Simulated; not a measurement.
# Te3S: a trial structure relaxed, part 3 of 3

Where does Te3S go from the start given, Na3As type (P6_3/mmc, No. 194)?

DFT PBE, scalar-relativistic, plane waves, PAW. The steps go on from the part before.

## 4. The relaxation


Contents of input.yaml:

```yaml
crystal:
  lattice:
    - [5.120289546, 0.0, 0.0]
    - [-2.560144773, 4.4343008215, 0.0]
    - [0.0, 0.0, 9.3181850694]
  atoms:
    - { symbol: Te, position: [0.0, 0.0, 0.25] }
    - { symbol: Te, position: [0.0, 0.0, 0.75] }
    - { symbol: Te, position: [0.3333333333, 0.6666666667, 0.5483701628] }
    - { symbol: Te, position: [0.6666666667, 0.3333333333, 0.0483701628] }
    - { symbol: Te, position: [0.3333333333, 0.6666666667, 0.9516298372] }
    - { symbol: Te, position: [0.6666666667, 0.3333333333, 0.4516298372] }
    - { symbol: S, position: [0.3333333333, 0.6666666667, 0.25] }
    - { symbol: S, position: [0.6666666667, 0.3333333333, 0.75] }
basis:
  ecutwfc: 420
kpoints:
  mp_grid: { grid: [12, 12, 4] }
hamiltonian:
  xc: pbe
scf:
  occupations: { method: gaussian, width: 0.1 }
output:
  forces: true
  stress: true
  eigenvalues: true
relax:
  adjacent_minimum: "off"
  f_tol: 0.01
  max_steps: 80
  cell: { stress_tol: 0.05 }
```

Run with:

```
> dft run input.yaml --threads 1 --pin off --max-ram 2560MiB --backend cpu --events-out ev --progress --plain --runs-dir out
```

Log:

```text
Warning: RAYON_NUM_THREADS=1 ignored (pool sized by the plan → 1); use --threads N
[... 9 set-up lines as earlier in the session ...]
Crystal: 8 atoms, lattice volume = 211.568 Å³
Basis set: ecut = 420 eV, 4177 PW (Γ), exchange–correlation on 72×72×128 points (8 copies of the dense FFT grid, shifted against one another)
Bands: 65, of which v1, the nominal top of the filled ones, is band 54 counted from 1 (53 counted from 0)
[... 1 set-up line as earlier in the session ...]
Space group: P63/mmc (ITA 194), of the structure as read, at distance tolerance 6.0e-5 Å
k-points: 57 of 576
[... 8 set-up lines as earlier in the session ...]
SCF iter   1: F=—  HF=-43681.040998 eV  |F-HF|=—  |Δ(HF+E_count)|=         —  Δρ=2.89e-3  dr2=2.19e-2  ethr=1.77e-3  ⟨swp⟩=9.4  Hψ=15565  notcnv=0
preconditioner: auto → Kerker (q_TF=auto, 2.439 Å⁻¹)  [metal: Δε(μ)=0.011 eV  Ē_g=8.344 eV  σ=0.100 eV  W_gap=0.06  n_scr=36 (ndim 8)  ℏωp=17.7 eV  f_vac=0.000  D(μ)=6.78/eV (n_scr^D=36)]
SCF iter   2: F=—  HF=-43681.032094 eV  |F-HF|=—  |Δ(HF+E_count)|=   8.90e-3  Δρ=1.73e-3  dr2=9.02e-3  ethr=2.03e-5  ⟨swp⟩=2.0  Hψ=5639  notcnv=0
SCF iter   3: F=—  HF=-43681.031699 eV  |F-HF|=—  |Δ(HF+E_count)|=   3.96e-4  Δρ=3.10e-4  dr2=1.97e-4  ethr=8.36e-6  ⟨swp⟩=2.1  Hψ=4583  notcnv=0
SCF iter   4: F=—  HF=-43681.031577 eV  |F-HF|=—  |Δ(HF+E_count)|=   1.22e-4  Δρ=1.49e-4  dr2=4.13e-5  ethr=1.83e-7  ⟨swp⟩=2.1  Hψ=6301  notcnv=0
SCF iter   5: F=—  HF=-43681.031528 eV  |F-HF|=—  |Δ(HF+E_count)|=   4.89e-5  Δρ=4.25e-5  dr2=5.38e-6  ethr=3.82e-8  ⟨swp⟩=2.0  Hψ=6625  notcnv=0
SCF iter   6: F=—  HF=-43681.031528 eV  |F-HF|=—  |Δ(HF+E_count)|=   1.49e-7  Δρ=1.20e-5  dr2=7.63e-7  ethr=4.98e-9  ⟨swp⟩=2.0  Hψ=6633  notcnv=0
SCF iter   7: F=—  HF=-43681.031528 eV  |F-HF|=—  |Δ(HF+E_count)|=   1.04e-7  Δρ=4.97e-6  dr2=1.20e-7  ethr=7.06e-10  ⟨swp⟩=2.0  Hψ=5495  notcnv=0
SCF iter   8: F=-43681.031528 eV  HF=-43681.031528 eV  |F-HF|=1.04e-9  |Δ(HF+E_count)|=   3.38e-9  Δρ=1.95e-6  dr2=1.08e-8  ethr=9.26e-11  ⟨swp⟩=10.2  Hψ=15518  notcnv=0
SCF 1 converged in 8 iterations: F = -43681.031528 eV  dr2 = 1.08e-8
relax step   1: F+E_penalty+E_count = -43681.03152794 eV  Δ(F+E_penalty+E_count) = +0.000e0 eV  max|allowed force component| = 2.821e-2 eV/Å  Δτ_max = 0.0000 Å  P = +0.180 GPa  Ω = 211.568 Å³  (8 SCF iters, dr2 threshold 1.00e-7 eV, accepted)
Crystal: 8 atoms, lattice volume = 213.403 Å³
Basis set: ecut = 420 eV, 4213 PW (Γ), exchange–correlation on 72×72×128 points (8 copies of the dense FFT grid, shifted against one another)
[... 2 set-up lines as earlier in the session ...]
iter 1 solved again at ethr=1.93e-6 eV; its pass at ethr=3.10e-3 eV (dr2=2.09e-3 eV) is discarded
SCF iter   1: F=—  HF=-43681.040744 eV  |F-HF|=—  |Δ(HF+E_count)|=         —  Δρ=7.73e-4  dr2=1.97e-3  ethr=1.93e-6  ⟨swp⟩=2.3  Hψ=20110  notcnv=0
preconditioner: auto → Kerker (q_TF=auto, 2.436 Å⁻¹)  [metal: Δε(μ)=0.018 eV  Ē_g=8.323 eV  σ=0.100 eV  W_gap=0.10  n_scr=36 (ndim 8)  ℏωp=17.6 eV  f_vac=0.000  D(μ)=6.76/eV (n_scr^D=36)]
SCF iter   2: F=—  HF=-43681.040510 eV  |F-HF|=—  |Δ(HF+E_count)|=   2.34e-4  Δρ=4.67e-4  dr2=7.53e-4  ethr=1.83e-6  ⟨swp⟩=1.0  Hψ=3705  notcnv=0
SCF iter   3: F=—  HF=-43681.040314 eV  |F-HF|=—  |Δ(HF+E_count)|=   1.96e-4  Δρ=5.54e-5  dr2=7.66e-6  ethr=6.98e-7  ⟨swp⟩=2.0  Hψ=4373  notcnv=0
iter 4 did not close the SCF: its close was put off for the readings that it lacked (scf_convergence_deferred on its scf_iter line)
SCF iter   4: F=-43681.040316 eV  HF=-43681.040316 eV  |F-HF|=3.14e-8  |Δ(HF+E_count)|=   2.47e-6  Δρ=1.21e-5  dr2=2.98e-7  ethr=7.09e-9  ⟨swp⟩=2.2  Hψ=5439  notcnv=0
iter 5 did not close the SCF: its close was put off for the readings that it lacked (scf_convergence_deferred on its scf_iter line)
SCF iter   5: F=-43681.040317 eV  HF=-43681.040317 eV  |F-HF|=4.93e-9  |Δ(HF+E_count)|=   4.46e-8  Δρ=3.19e-6  dr2=3.62e-8  ethr=2.76e-10  ⟨swp⟩=2.1  Hψ=6123  notcnv=0
SCF iter   6: F=-43681.040317 eV  HF=-43681.040317 eV  |F-HF|=4.00e-10  |Δ(HF+E_count)|=   1.29e-8  Δρ=1.12e-6  dr2=6.99e-9  ethr=3.35e-11  ⟨swp⟩=3.9  Hψ=11584  notcnv=0
SCF 2 converged in 6 iterations: F = -43681.040317 eV  dr2 = 6.99e-9
relax step   2: F+E_penalty+E_count = -43681.04031654 eV  Δ(F+E_penalty+E_count) = -8.789e-3 eV  max|allowed force component| = 4.766e-3 eV/Å  Δτ_max = 0.0229 Å  P = +0.037 GPa  Ω = 213.403 Å³  energy of the carried Pulay correction = -2.839e-4 eV  (6 SCF iters, dr2 threshold 8.00e-7 eV, accepted)
Crystal: 8 atoms, lattice volume = 214.130 Å³
Basis set: ecut = 420 eV, 4189 PW (Γ), exchange–correlation on 72×72×128 points (8 copies of the dense FFT grid, shifted against one another)
iter 1 solved again at ethr=1.62e-6 eV; its pass at ethr=3.10e-3 eV (dr2=1.75e-3 eV) is discarded
SCF iter   1: F=—  HF=-43681.043642 eV  |F-HF|=—  |Δ(HF+E_count)|=         —  Δρ=8.68e-4  dr2=1.68e-3  ethr=1.62e-6  ⟨swp⟩=2.0  Hψ=20930  notcnv=0
preconditioner: auto → Kerker (q_TF=auto, 2.434 Å⁻¹)  [metal: Δε(μ)=0.004 eV  Ē_g=8.317 eV  σ=0.100 eV  W_gap=0.02  n_scr=48 (ndim 8)  ℏωp=17.6 eV  f_vac=0.000  D(μ)=6.65/eV (n_scr^D=36)]
SCF iter   2: F=—  HF=-43681.043414 eV  |F-HF|=—  |Δ(HF+E_count)|=   2.28e-4  Δρ=5.13e-4  dr2=6.28e-4  ethr=1.56e-6  ⟨swp⟩=1.0  Hψ=3705  notcnv=0
SCF iter   3: F=—  HF=-43681.043297 eV  |F-HF|=—  |Δ(HF+E_count)|=   1.17e-4  Δρ=6.68e-5  dr2=1.03e-5  ethr=5.81e-7  ⟨swp⟩=2.0  Hψ=5075  notcnv=0
SCF iter   4: F=—  HF=-43681.043214 eV  |F-HF|=—  |Δ(HF+E_count)|=   8.24e-5  Δρ=1.91e-5  dr2=1.40e-6  ethr=9.50e-9  ⟨swp⟩=2.4  Hψ=5383  notcnv=0
iter 5 did not close the SCF: its close was put off for the readings that it lacked (scf_convergence_deferred on its scf_iter line)
SCF iter   5: F=-43681.043215 eV  HF=-43681.043215 eV  |F-HF|=2.34e-8  |Δ(HF+E_count)|=   2.61e-7  Δρ=6.61e-6  dr2=2.20e-7  ethr=1.30e-9  ⟨swp⟩=2.4  Hψ=5711  notcnv=0
SCF iter   6: F=-43681.043215 eV  HF=-43681.043215 eV  |F-HF|=3.25e-9  |Δ(HF+E_count)|=   6.38e-8  Δρ=2.50e-6  dr2=3.27e-8  ethr=2.04e-10  ⟨swp⟩=4.6  Hψ=14195  notcnv=0
SCF 3 converged in 6 iterations: F = -43681.043215 eV  dr2 = 3.27e-8
relax step   3: F+E_penalty+E_count = -43681.04321457 eV  Δ(F+E_penalty+E_count) = -2.898e-3 eV  max|allowed force component| = 2.784e-3 eV/Å  Δτ_max = 0.0094 Å  P = +0.072 GPa  Ω = 214.130 Å³  energy of the carried Pulay correction = -3.958e-4 eV  (6 SCF iters, dr2 threshold 3.28e-7 eV, accepted)
Crystal: 8 atoms, lattice volume = 214.810 Å³
Basis set: ecut = 420 eV, 4249 PW (Γ), exchange–correlation on 72×72×128 points (8 copies of the dense FFT grid, shifted against one another)
iter 1 solved again at ethr=2.42e-7 eV; its pass at ethr=3.10e-3 eV (dr2=2.61e-4 eV) is discarded
SCF iter   1: F=—  HF=-43681.043089 eV  |F-HF|=—  |Δ(HF+E_count)|=         —  Δρ=1.97e-4  dr2=9.18e-5  ethr=2.42e-7  ⟨swp⟩=3.0  Hψ=17836  notcnv=0
preconditioner: auto → Kerker (q_TF=auto, 2.433 Å⁻¹)  [metal: Δε(μ)=0.017 eV  Ē_g=8.299 eV  σ=0.100 eV  W_gap=0.10  n_scr=36 (ndim 8)  ℏωp=17.6 eV  f_vac=0.000  D(μ)=6.70/eV (n_scr^D=36)]
SCF iter   2: F=—  HF=-43681.042983 eV  |F-HF|=—  |Δ(HF+E_count)|=   1.06e-4  Δρ=1.21e-4  dr2=3.67e-5  ethr=8.50e-8  ⟨swp⟩=1.0  Hψ=3705  notcnv=0
SCF iter   3: F=—  HF=-43681.042977 eV  |F-HF|=—  |Δ(HF+E_count)|=   6.10e-6  Δρ=1.74e-5  dr2=7.70e-7  ethr=3.40e-8  ⟨swp⟩=2.2  Hψ=4743  notcnv=0
SCF iter   4: F=—  HF=-43681.042982 eV  |F-HF|=—  |Δ(HF+E_count)|=   5.18e-6  Δρ=6.41e-6  dr2=8.82e-8  ethr=7.13e-10  ⟨swp⟩=2.0  Hψ=5096  notcnv=0
iter 5 did not close the SCF: its close was put off for the readings that it lacked (scf_convergence_deferred on its scf_iter line)
SCF iter   5: F=-43681.042982 eV  HF=-43681.042982 eV  |F-HF|=9.31e-10  |Δ(HF+E_count)|=   2.91e-8  Δρ=1.12e-6  dr2=5.02e-9  ethr=8.17e-11  ⟨swp⟩=2.0  Hψ=5087  notcnv=0
SCF iter   6: F=-43681.042982 eV  HF=-43681.042982 eV  |F-HF|=5.82e-11  |Δ(HF+E_count)|=   1.67e-9  Δρ=3.88e-7  dr2=8.34e-10  ethr=4.65e-12  ⟨swp⟩=3.5  Hψ=14684  notcnv=0
SCF 4 converged in 6 iterations: F = -43681.042982 eV  dr2 = 8.34e-10
relax step   4: F+E_penalty+E_count = -43681.04298231 eV  Δ(F+E_penalty+E_count) = +2.323e-4 eV  max|allowed force component| = 2.259e-2 eV/Å  Δτ_max = 0.0040 Å  P = -0.174 GPa  Ω = 214.810 Å³  energy of the carried Pulay correction = -5.000e-4 eV  (6 SCF iters, dr2 threshold 3.60e-8 eV, rejected (line search))
Crystal: 8 atoms, lattice volume = 214.304 Å³
iter 1 solved again at ethr=9.39e-8 eV; its pass at ethr=3.10e-3 eV (dr2=1.01e-4 eV) is discarded
SCF iter   1: F=—  HF=-43681.043520 eV  |F-HF|=—  |Δ(HF+E_count)|=         —  Δρ=1.28e-4  dr2=4.43e-5  ethr=9.39e-8  ⟨swp⟩=3.0  Hψ=17685  notcnv=0
preconditioner: auto → Kerker (q_TF=auto, 2.434 Å⁻¹)  [metal: Δε(μ)=0.009 eV  Ē_g=8.314 eV  σ=0.100 eV  W_gap=0.05  n_scr=36 (ndim 8)  ℏωp=17.6 eV  f_vac=0.000  D(μ)=6.67/eV (n_scr^D=36)]
SCF iter   2: F=—  HF=-43681.043430 eV  |F-HF|=—  |Δ(HF+E_count)|=   9.05e-5  Δρ=8.12e-5  dr2=1.84e-5  ethr=4.11e-8  ⟨swp⟩=1.0  Hψ=3705  notcnv=0
SCF iter   3: F=—  HF=-43681.043422 eV  |F-HF|=—  |Δ(HF+E_count)|=   8.01e-6  Δρ=1.19e-5  dr2=3.70e-7  ethr=1.71e-8  ⟨swp⟩=2.0  Hψ=4699  notcnv=0
SCF iter   4: F=—  HF=-43681.043432 eV  |F-HF|=—  |Δ(HF+E_count)|=   1.01e-5  Δρ=4.77e-6  dr2=3.75e-8  ethr=3.43e-10  ⟨swp⟩=2.0  Hψ=5089  notcnv=0
SCF iter   5: F=—  HF=-43681.043432 eV  |F-HF|=—  |Δ(HF+E_count)|=   2.09e-8  Δρ=6.79e-7  dr2=1.25e-9  ethr=3.48e-11  ⟨swp⟩=2.0  Hψ=5093  notcnv=0
SCF iter   6: F=—  HF=-43681.043432 eV  |F-HF|=—  |Δ(HF+E_count)|=  7.28e-10  Δρ=1.87e-7  dr2=1.31e-10  ethr=1.16e-12  ⟨swp⟩=2.0  Hψ=5460  notcnv=0
SCF iter   7: F=-43681.043432 eV  HF=-43681.043432 eV  |F-HF|=1.46e-11  |Δ(HF+E_count)|=  1.46e-11  Δρ=6.48e-8  dr2=1.99e-11  ethr=1.00e-12  ⟨swp⟩=5.6  Hψ=13261  notcnv=0
SCF 5 converged in 7 iterations: F = -43681.043432 eV  dr2 = 1.99e-11
relax step   5: F+E_penalty+E_count = -43681.04343165 eV  Δ(F+E_penalty+E_count) = -2.171e-4 eV  max|allowed force component| = 6.883e-4 eV/Å  Δτ_max = 0.0001 Å  P = +0.013 GPa  Ω = 214.304 Å³  energy of the carried Pulay correction = -4.225e-4 eV  (7 SCF iters, accepted)
[... 1 set-up line as earlier in the session ...]
iter 1 solved again at ethr=1.79e-7 eV; its pass at ethr=3.10e-3 eV (dr2=1.94e-4 eV) is discarded
SCF iter   1: F=—  HF=-43681.042935 eV  |F-HF|=—  |Δ(HF+E_count)|=         —  Δρ=2.08e-4  dr2=2.03e-6  ethr=1.79e-7  ⟨swp⟩=3.8  Hψ=24556  notcnv=0
SCF iter   2: F=—  HF=-43681.043568 eV  |F-HF|=—  |Δ(HF+E_count)|=   6.32e-4  Δρ=1.05e-4  dr2=5.20e-7  ethr=1.88e-9  ⟨swp⟩=2.2  Hψ=6441  notcnv=0
SCF iter   3: F=—  HF=-43681.043821 eV  |F-HF|=—  |Δ(HF+E_count)|=   2.53e-4  Δρ=3.18e-6  dr2=1.09e-9  ethr=4.81e-10  ⟨swp⟩=2.0  Hψ=4636  notcnv=0
SCF iter   4: F=—  HF=-43681.043821 eV  |F-HF|=—  |Δ(HF+E_count)|=   2.15e-7  Δρ=4.05e-7  dr2=2.13e-10  ethr=1.01e-12  ⟨swp⟩=2.0  Hψ=6818  notcnv=0
iter 5 did not close the SCF: its close was put off for the readings that it lacked (scf_convergence_deferred on its scf_iter line)
SCF iter   5: F=-43681.043821 eV  HF=-43681.043821 eV  |F-HF|=7.28e-12  |Δ(HF+E_count)|=  5.68e-10  Δρ=7.89e-8  dr2=2.30e-11  ethr=1.00e-12  ⟨swp⟩=1.6  Hψ=3814  notcnv=0
SCF iter   6: F=-43681.043821 eV  HF=-43681.043821 eV  |F-HF|=1.46e-11  |Δ(HF+E_count)|=  7.28e-12  Δρ=4.37e-8  dr2=7.64e-12  ethr=1.00e-12  ⟨swp⟩=4.9  Hψ=13616  notcnv=0
SCF 6 converged in 6 iterations: F = -43681.043821 eV  dr2 = 7.64e-12
relax step   6: F+E_penalty+E_count = -43681.04382147 eV  Δ(F+E_penalty+E_count) = -3.898e-4 eV  max|allowed force component| = 6.462e-4 eV/Å  Δτ_max = 0.0000 Å  P = +0.012 GPa  Ω = 214.304 Å³  stress off target by 3.57e-2 GPa  SCF on the basis re-selected at this cell (its energy is not comparable with the rows above)  (6 SCF iters)
basis re-selected at this cell: Δ(F+E_penalty+E_count) = -3.898e-4 eV, ΔP = -0.001 GPa vs the last step (what re-selecting the basis moved, of the pressure what is left beyond the Pulay correction that the steps carried, after the strain that the cell walked since its last selection, with what the two solves' SCF thresholds leave and, on support functions, any second-order correction that the steps lacked; it is no measure of the basis error at this ecutwfc). This SCF's stress stands 3.57e-2 GPa from its target on what of the cell is left free (relax.cell.stress_tol is 5.00e-2 GPa) and its largest allowed force component is 6.46e-4 eV/Å (relax.f_tol is 1.00e-2 eV/Å): within both
SCF converged after 6 iterations
Free energy (F): -43681.043821 eV
Harris-Foulkes:  -43681.043821 eV  (|F-HF|=1.46e-11)
Internal energy: -43681.010482 eV  (E = F + TS)
E sigma→0 (E₀):  -43681.027152 eV
Entropy (-TS):   -0.033339 eV (-4.167 meV/atom)
Fermi energy:    10.008351 eV
--- Per-component energies (eV) ---
  E_band       = -1435.868433
  E_kinetic    = 1289.421879
  E_local      = -6998.509836  (includes V_loc(G=0)·N_el)
  E_nonlocal   = -1805.542439
  E_hartree    = 4579.714926
  E_xc         = -936.942525
  E_vxc        = -795.664841  (∫ρ·V_xc dr)
  E_paw        = -29171.461919  (= ΣΔE_a)
  E_vpaw       = -2285.002162  (= ΣTr[D̂ρ^β])
  E_aug_tail   = -0.001062  (compensation charges beyond the density's cutoff)
  E_ewald      = -10637.689509
  E_smearing   = -0.033339  (= −TS)
  E_closure    = 0.000000  (closes the sum)
  Σ components = -43681.043821   (vs F -43681.043821, Δ=0.00e0)
--- Forces (eV/Å), atoms counted from 1 ---
  atom   1  Te     0.00000000     0.00000000     0.00000000
  atom   2  Te    -0.00000000    -0.00000000     0.00000000
  atom   3  Te     0.00000000     0.00000000     0.00064622
  atom   4  Te    -0.00000000    -0.00000000     0.00064622
  atom   5  Te    -0.00000000     0.00000000    -0.00064622
  atom   6  Te    -0.00000000    -0.00000000    -0.00064622
  atom   7  S      0.00000000    -0.00000000     0.00000000
  atom   8  S      0.00000000     0.00000000     0.00000000
  max |Σ_I F_I| component: 4.63e-18 eV/Å
--- Stress (GPa, compression-positive) ---
        0.035668      -0.000000       0.000000
       -0.000000       0.035668       0.000000
        0.000000       0.000000      -0.034769
  P = ⅓ Tr σ = 0.0122 GPa (0.122 kbar)
--- Band table (eV; the first three rows and the last of 57) ---
  k-point 0: bands = ["-27.4217", "-27.4217", "-27.4217", "-27.4217", "-27.4064", "-27.4064", "-27.4059", "-27.4059", "-27.3930", "-27.3905", "-27.3806", "-27.3806", "-27.3800", "-27.3800", "-27.3785", "-27.3760", "-27.3676", "-27.3676", "-27.3671", "-27.3671", "-27.2868", "-27.2868", "-27.2865", "-27.2865", "-27.1199", "-27.1199", "-27.1198", "-27.1198", "-27.0612", "-27.0610", "-4.5420", "-3.5569", "-2.9355", "-1.2323", "-0.4751", "0.1102", "0.7597", "1.3286", "4.4247", "5.3551", "5.3551", "5.8778", "5.8778", "6.3441", "6.3441", "6.6160", "6.6160", "7.1322", "8.0031", "8.0349", "8.0349", "8.2405", "8.3162", "9.5209", "9.5209", "9.8195", "10.4900", "10.4900", "11.3102", "11.9802", "11.9802", "12.9331", "15.0019", "15.0019", "15.3593"]
  k-point 1: bands = ["-27.4217", "-27.4217", "-27.4217", "-27.4217", "-27.4063", "-27.4063", "-27.4059", "-27.4059", "-27.3927", "-27.3909", "-27.3805", "-27.3805", "-27.3801", "-27.3801", "-27.3781", "-27.3763", "-27.3675", "-27.3675", "-27.3672", "-27.3672", "-27.2868", "-27.2868", "-27.2866", "-27.2866", "-27.1199", "-27.1199", "-27.1199", "-27.1199", "-27.0612", "-27.0610", "-4.4611", "-3.8576", "-2.5445", "-1.4376", "-0.4141", "-0.0202", "0.8867", "1.2682", "4.6713", "5.4206", "5.4206", "5.7971", "5.7971", "6.3172", "6.3397", "6.3397", "6.5515", "6.5515", "8.2327", "8.2774", "8.2774", "8.3608", "9.2675", "9.3207", "9.3207", "9.6845", "10.6517", "10.6517", "10.7909", "11.7005", "11.7005", "12.2930", "15.2523", "15.2523", "15.8093"]
  k-point 2: bands = ["-27.4217", "-27.4217", "-27.4217", "-27.4217", "-27.4061", "-27.4061", "-27.4061", "-27.4061", "-27.3918", "-27.3918", "-27.3803", "-27.3803", "-27.3803", "-27.3803", "-27.3772", "-27.3772", "-27.3674", "-27.3674", "-27.3674", "-27.3674", "-27.2867", "-27.2867", "-27.2867", "-27.2867", "-27.1198", "-27.1198", "-27.1198", "-27.1198", "-27.0611", "-27.0611", "-4.2240", "-4.2240", "-1.9426", "-1.9426", "-0.2447", "-0.2447", "1.1033", "1.1033", "5.3457", "5.3457", "5.5965", "5.5965", "5.5965", "5.5965", "6.4202", "6.4202", "6.4202", "6.4202", "8.5155", "8.5155", "8.8110", "8.8110", "8.8110", "8.8110", "9.7432", "9.7432", "10.9665", "10.9665", "11.1279", "11.1279", "11.1279", "11.1279", "15.7548", "15.7548", "15.7548"]
  k-point 56: bands = ["-27.4329", "-27.4329", "-27.4100", "-27.4100", "-27.4093", "-27.4093", "-27.3950", "-27.3950", "-27.3947", "-27.3947", "-27.3945", "-27.3945", "-27.3869", "-27.3869", "-27.3684", "-27.3684", "-27.3673", "-27.3673", "-27.3599", "-27.3599", "-27.2870", "-27.2870", "-27.2867", "-27.2867", "-27.1201", "-27.1201", "-27.1199", "-27.1199", "-27.0610", "-27.0610", "-3.2684", "-3.2684", "-1.7251", "-1.7251", "-1.1576", "-1.1576", "-0.7541", "-0.7541", "4.2398", "4.2398", "4.9676", "4.9676", "6.4722", "6.4722", "7.2717", "7.2717", "7.8318", "7.8318", "8.9338", "8.9338", "8.9722", "8.9722", "9.3161", "9.3161", "10.8714", "10.8714", "11.1109", "11.1109", "12.2076", "12.2076", "12.4216", "12.4216", "15.4180", "15.4180", "16.8233"]
--- Relaxed structure (5 steps of the walk, 4 accepted, 1 SCFs on fresh bases) ---
  F+E_penalty+E_count = -43681.04382147 eV   max|allowed force component| = 6.462e-4 eV/Å   (the final SCF, on the basis selected at the relaxed cell)
  cell:  # Å, volume = 214.3043 Å³
    - [5.090506468845489, 0.0, 0.0]
    - [-2.5452532344227445, 4.408507920149212, 0.0]
    - [0.0, 0.0, 9.549449152103598]
  atoms:
    - { symbol: Te, position: [3.754173105687181e-34, 1.4968395144312691e-33, 0.24999999999999997] }
    - { symbol: Te, position: [-2.1265571910407843e-33, -1.6013490891127335e-33, 0.7499999999999999] }
    - { symbol: Te, position: [0.3333333333333333, 0.6666666666666666, 0.5449106571023752] }
    - { symbol: Te, position: [0.6666666666666666, 0.3333333333333333, 0.044910657102375226] }
    - { symbol: Te, position: [0.3333333333333333, 0.6666666666666666, 0.9550893428976248] }
    - { symbol: Te, position: [0.6666666666666666, 0.3333333333333333, 0.4550893428976247] }
    - { symbol: S, position: [0.3333333333333333, 0.6666666666666666, 0.24999999999999997] }
    - { symbol: S, position: [0.6666666666666666, 0.3333333333333333, 0.7499999999999999] }
```

It took 3.6 min on 1 thread of Intel Xeon Platinum 8488C (Sapphire Rapids), shared host; peak memory 0.84 GiB.

Relaxation path:

```csv
step,energy from step 1 (eV/cell),largest force component (eV/Å),pressure (GPa),volume (Å³)
1,0.0000,0.0282,0.18,211.57
2,-0.0088,0.0048,0.04,213.40
3,-0.0117,0.0028,0.07,214.13
4,-0.0115,0.0226,-0.17,214.81
5,-0.0119,0.0007,0.01,214.30
6,-0.0123,0.0006,0.01,214.30
```

Step 1 is the start. Step 6 repeats the geometry before it on a plane-wave basis chosen anew for that cell, so its energy need not be comparable with the rows above. Step 4 was tried and not accepted.

|  | before | after | change |
| --- | --- | --- | --- |
| a (Å) | 5.120 | 5.091 | -0.6 % |
| b (Å) | 5.120 | 5.091 | -0.6 % |
| c (Å) | 9.318 | 9.549 | +2.5 % |
| volume (Å³/atom) | 26.45 | 26.79 | +1.3 % |
| shortest distance (Å) | 2.780 | 2.816 | +1.3 % |
| space group (0.01 Å) | P6_3/mmc | P6_3/mmc | same |

The run keeps the 24 symmetry operations of the start, so it could not have lowered the symmetry.

## 5. Results

What follows sums up all 3 parts. Changes of volume or cell count from the first structure of part 1.

Formation energies count from the elements, computed with the same settings in runs not shown here.

| quantity | value |
| --- | --- |
| cell | a = 5.091 Å, b = 5.091 Å, c = 9.549 Å, α = 90.00°, β = 90.00°, γ = 120.00° |
| space group | P6_3/mmc (No. 194) |
| volume | 26.79 Å³/atom |
| gap on the mesh | none (metal) |
| formation energy from the elements | +0.355 eV/atom |

In words: The space group stayed P6_3/mmc, and from the first guess the volume went from 34.64 to 26.79 Å³/atom. The formation energy of +0.36 eV/atom is positive, so the elements lie lower than this structure; another structure of the compound can lie lower. Spin-orbit coupling is left out for Te.
